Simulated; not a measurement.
GdO:

```
Gd O
1.0
     2.80181    0.00000    0.00000
     0.00000    2.80181    0.00000
     0.00000    0.00000    2.80181
Gd O
1 1
Cartesian
  0.0000 0.0000 0.0000
  1.4009 1.4009 1.4009
```

The cell comes from a database or a generator and needn't be the stable form of this composition.

Base run:

- Program: an electronic-structure code
- Functional: r2SCAN
- Potentials or basis: built-in PAW
- Cutoff: 500 eV (not typed: the program's choice for these potentials)
- k mesh: 9 × 9 × 9
- Occupations: fermi-dirac, width 0.05 eV
- Spin: collinear spin, ferromagnetic start
- Starting moments: [7.0, 0.0] μB
- Hubbard terms: Gd f U = 5 eV

Its results: band gap on the k mesh none (metal or under the smearing width); pressure 53.2 GPa; net moment 7.60 μB per cell; site moments Gd +7.18; O -0.01 μB.

Problem. After a change of settings the same cell gave: band gap on the k mesh none (metal or under the smearing width); pressure 52.2 GPa; net moment 7.59 μB per cell; site moments Gd +7.17; O -0.01 μB. Which change was it?
A. hubbard terms from Gd f U = 5 eV to Gd f U = 3 eV
B. functional from r2SCAN to PBE; cutoff from 500 eV (not typed: the program's choice for these potentials) to 420 eV (not typed: the program's choice for these potentials); hubbard terms from Gd f U = 5 eV to none; hubbard projectors from ortho-atomic (the default) to none
C. hubbard terms from Gd f U = 5 eV to none; hubbard projectors from ortho-atomic (the default) to none
D. hubbard terms from Gd f U = 5 eV to Gd f U = 8 eV

Solution. A.

Caveats: the magnetic or orbital state may not be the lowest; the pressure on the cell as given is tens of GPa; spin-orbit coupling is left out, which moves the levels of the heavy elements; a cell with one magnetic atom can't hold antiferromagnetic order, which such compounds often take; the PAW data sets come from PBE, with cores solved anew for the run's functional, which leaves a small shift of forces and pressure.

Time and hardware: 9 timed runs behind this (inputs of 2 atoms) took 3 to 8.5 s of wall time each (median 8 s), on 2 threads of Arm Neoverse V2. Among them: PBE band structure, 3 s. Launch command: `dft run input.yaml --threads 2 --pin off --max-ram 5632MiB --backend cpu --events-out ev --progress --plain --runs-dir out`. The hosts were shared, so the times are rough. The program was a development build.
